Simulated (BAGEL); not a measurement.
# CH5BOS (SMILES CB(O)S): HF/6-31G(d) (density fitting with qzvpp-jkfit, spherical functions)

Aim: the vertical singlet–triplet gap of CH5BOS at HF/6-31G* (density fitting with qzvpp-jkfit, spherical functions), from 2 runs. 

Program for the calculation: BAGEL 1.2.2.

2 further runs of the same task are left out: 2 set aside as unsound or not needed. Runs told in other sessions of the task aren't counted.

**1. The system as given**

CH5BOS has 9 atoms, charge 0, and is taken as a singlet. As SMILES, `CB(O)S`. The shape is that of a PBE0-D4/def2-TZVP optimisation. This is one conformer, not always the lowest.

Bond lengths: C1–B2 1.565 Å, B2–O3 1.359 Å, B2–S4 1.829 Å, C1–H5 1.094 Å, C1–H6 1.094 Å, C1–H7 1.091 Å, O3–H8 0.961 Å, S4–H9 1.341 Å. Some angles: C1–B2–O3 119.2°, C1–B2–S4 122.6°, O3–B2–S4 118.2°, B2–C1–H5 110.8°, B2–C1–H6 111.3°, B2–C1–H7 111.4°, B2–O3–H8 115.1°, B2–S4–H9 96.8°, H5–C1–H6 106.5°, H5–C1–H7 108.2°.

**2. The energy at HF/6-31G(d) (density fitting with qzvpp-jkfit, spherical functions)**

File job.json:

```json
{ "bagel": [

{
  "title": "molecule",
  "basis": "6-31gs.json",
  "df_basis": "qzvpp-jkfit",
  "angstrom": true,
  "geometry": [
    { "atom": "C", "xyz": [       0.224800,       0.856400,      -0.670900 ] },
    { "atom": "B", "xyz": [       0.093000,      -0.475100,       0.140200 ] },
    { "atom": "O", "xyz": [       0.880000,      -1.532500,      -0.190400 ] },
    { "atom": "S", "xyz": [      -1.087500,      -0.675400,       1.523100 ] },
    { "atom": "H", "xyz": [      -0.716500,       1.100800,      -1.172700 ] },
    { "atom": "H", "xyz": [       0.454400,       1.700400,      -0.014200 ] },
    { "atom": "H", "xyz": [       1.007400,       0.785600,      -1.428400 ] },
    { "atom": "H", "xyz": [       0.748400,      -2.320800,       0.342500 ] },
    { "atom": "H", "xyz": [      -1.604000,       0.560600,       1.470800 ] }
  ]
},

{
  "title": "hf"
},

{
  "title": "print",
  "file": "orbitals.molden",
  "orbitals": true
}

]}
```

The basis set 6-31G* is read from a file made from the Basis Set Exchange's data (not shown).

The run is started by

```bash
BAGEL_NUM_THREADS=1 BAGEL job.json > job.out
```

The log of the run:

```text
* using 1 threads per process

  ===============================================================
  ===============================================================

  *** Geometry ***

  { "atom" : "C", "xyz" : [      0.424810,      1.618361,     -1.267817 ] },
  { "atom" : "B", "xyz" : [      0.175745,     -0.897809,      0.264940 ] },
  { "atom" : "O", "xyz" : [      1.662959,     -2.896005,     -0.359804 ] },
  { "atom" : "S", "xyz" : [     -2.055077,     -1.276321,      2.878242 ] },
  { "atom" : "H", "xyz" : [     -1.353989,      2.080211,     -2.216082 ] },
  { "atom" : "H", "xyz" : [      0.858692,      3.213290,     -0.026834 ] },
  { "atom" : "H", "xyz" : [      1.903710,      1.484569,     -2.699285 ] },
  { "atom" : "H", "xyz" : [      1.414271,     -4.385676,      0.647231 ] },
  { "atom" : "H", "xyz" : [     -3.031121,      1.059380,      2.779409 ] },

  Number of auxiliary basis functions:      445

  Since a DF basis is specified, we compute 2- and 3-index integrals:
    o Being stored without compression. Storage requirement is 0.017 GB

  Number of basis functions:       70
  Number of electrons      :       40

    * METHOD: MOLECULE                             0.16

  *** RHF ***

  === Nuclear Repulsion ===
   146.0155986182

      * DIIS with orbital gradients will be used.

  === RHF iteration (6-31gs.json) ===
      0       -537.73294709          0.02185526           0.04
      1       -537.86808389          0.01261645           0.04
      2       -537.92005365          0.00202787           0.04
      3       -537.92199193          0.00051472           0.04
      4       -537.92212070          0.00010379           0.04
      5       -537.92212960          0.00002690           0.04
      6       -537.92213036          0.00000910           0.04
      7       -537.92213046          0.00000279           0.04
      8       -537.92213047          0.00000077           0.04
      9       -537.92213047          0.00000027           0.04
     10       -537.92213047          0.00000008           0.04
     11       -537.92213047          0.00000004           0.04
     12       -537.92213047          0.00000001           0.04
     13       -537.92213047          0.00000000           0.04
    * SCF iteration converged.

    * Permanent dipole moment:
           (    0.072488,    -0.143023,    -0.002650) a.u.

    * METHOD: HF                                   0.69

    * METHOD: PRINT                                0.01

  ===============================================================
```

Wall time 1 s (1 thread of Arm Neoverse V2, shared host).

**3. The triplet at the same level**

File calc.json:

```json
{ "bagel" : [

{
  "title" : "molecule",
  "basis" : "6-31gs.json",
  "df_basis" : "qzvpp-jkfit",
  "angstrom" : "true",
  "geometry" : [
    { "atom" : "C", "xyz" : [       0.224800,       0.856400,      -0.670900 ] },
    { "atom" : "B", "xyz" : [       0.093000,      -0.475100,       0.140200 ] },
    { "atom" : "O", "xyz" : [       0.880000,      -1.532500,      -0.190400 ] },
    { "atom" : "S", "xyz" : [      -1.087500,      -0.675400,       1.523100 ] },
    { "atom" : "H", "xyz" : [      -0.716500,       1.100800,      -1.172700 ] },
    { "atom" : "H", "xyz" : [       0.454400,       1.700400,      -0.014200 ] },
    { "atom" : "H", "xyz" : [       1.007400,       0.785600,      -1.428400 ] },
    { "atom" : "H", "xyz" : [       0.748400,      -2.320800,       0.342500 ] },
    { "atom" : "H", "xyz" : [      -1.604000,       0.560600,       1.470800 ] }
  ]
},

{ "title" : "uhf", "nopen" : 2 },

{ "title" : "print", "file" : "orbitals.molden", "orbitals" : "true" }

]}
```

The basis set 6-31G* is read from a file made from the Basis Set Exchange's data (not shown).

The run is started by

```bash
BAGEL_NUM_THREADS=1 BAGEL calc.json > calc.out
```

The log of the run:

```text
* using 1 threads per process

  ===============================================================
  ===============================================================

  *** Geometry ***

  { "atom" : "C", "xyz" : [      0.424810,      1.618361,     -1.267817 ] },
  { "atom" : "B", "xyz" : [      0.175745,     -0.897809,      0.264940 ] },
  { "atom" : "O", "xyz" : [      1.662959,     -2.896005,     -0.359804 ] },
  { "atom" : "S", "xyz" : [     -2.055077,     -1.276321,      2.878242 ] },
  { "atom" : "H", "xyz" : [     -1.353989,      2.080211,     -2.216082 ] },
  { "atom" : "H", "xyz" : [      0.858692,      3.213290,     -0.026834 ] },
  { "atom" : "H", "xyz" : [      1.903710,      1.484569,     -2.699285 ] },
  { "atom" : "H", "xyz" : [      1.414271,     -4.385676,      0.647231 ] },
  { "atom" : "H", "xyz" : [     -3.031121,      1.059380,      2.779409 ] },

  Number of auxiliary basis functions:      445

  Since a DF basis is specified, we compute 2- and 3-index integrals:
    o Being stored without compression. Storage requirement is 0.017 GB

  Number of basis functions:       70
  Number of electrons      :       40

    * METHOD: MOLECULE                             0.16

  *** Open-shell HF ***

  === Nuclear Repulsion ===
   146.0155986182

      * DIIS with orbital gradients will be used.

  === UHF iteration (6-31gs.json) ===
      0       -537.40371046          0.05127765           0.07
      1       -537.58533921          0.03183485           0.07
      2       -537.64612785          0.02091046           0.08
      3       -537.68391349          0.00167385           0.07
      4       -537.68490095          0.00075849           0.08
      5       -537.68510289          0.00023635           0.07
      6       -537.68515770          0.00011591           0.07
      7       -537.68517096          0.00004427           0.07
      8       -537.68517332          0.00001591           0.07
      9       -537.68517383          0.00000864           0.07
     10       -537.68517403          0.00000586           0.07
     11       -537.68517417          0.00000477           0.08
     12       -537.68517434          0.00000361           0.08
     13       -537.68517446          0.00000295           0.07
     14       -537.68517452          0.00000258           0.07
     15       -537.68517457          0.00000213           0.08
     16       -537.68517461          0.00000152           0.08
     17       -537.68517463          0.00000094           0.08
     18       -537.68517464          0.00000060           0.08
     19       -537.68517464          0.00000043           0.08
     20       -537.68517465          0.00000031           0.07
     21       -537.68517465          0.00000021           0.08
     22       -537.68517465          0.00000017           0.07
     23       -537.68517465          0.00000015           0.08
     24       -537.68517465          0.00000013           0.08
     25       -537.68517465          0.00000011           0.08
     26       -537.68517465          0.00000010           0.07
     27       -537.68517465          0.00000009           0.07
     28       -537.68517465          0.00000007           0.08
     29       -537.68517465          0.00000005           0.08
     30       -537.68517465          0.00000004           0.08
     31       -537.68517465          0.00000002           0.07
     32       -537.68517465          0.00000001           0.07
     33       -537.68517465          0.00000001           0.07
    * SCF iteration converged.

    * S^2 (UHF) is 2.0220

    * Permanent dipole moment:
           (    1.413766,     0.132787,    -1.595249) a.u.

    * METHOD: UHF                                  2.67

    * METHOD: PRINT                                0.01

  ===============================================================
```

It took 3 s on 1 thread of Arm Neoverse V2, shared host.

**4. Results**

Level: HF/6-31G* (density fitting with qzvpp-jkfit, spherical functions).

| quantity | value |
| --- | --- |
| singlet: total energy | -537.92213 Eh |
| singlet: dipole moment | 0.41 D |
| singlet: HOMO energy | -10.46 eV |
| singlet: LUMO energy | 4.41 eV |
| singlet: HOMO–LUMO gap | 14.87 eV |
| triplet: total energy | -537.68517 Eh |
| triplet: dipole moment | 5.43 D |
| triplet: ⟨S²⟩ | 2.022 |
| vertical energy of the triplet above the singlet | 6.448 eV |

In words: At this shape the triplet lies 6.45 eV (149 kcal/mol) above the singlet.
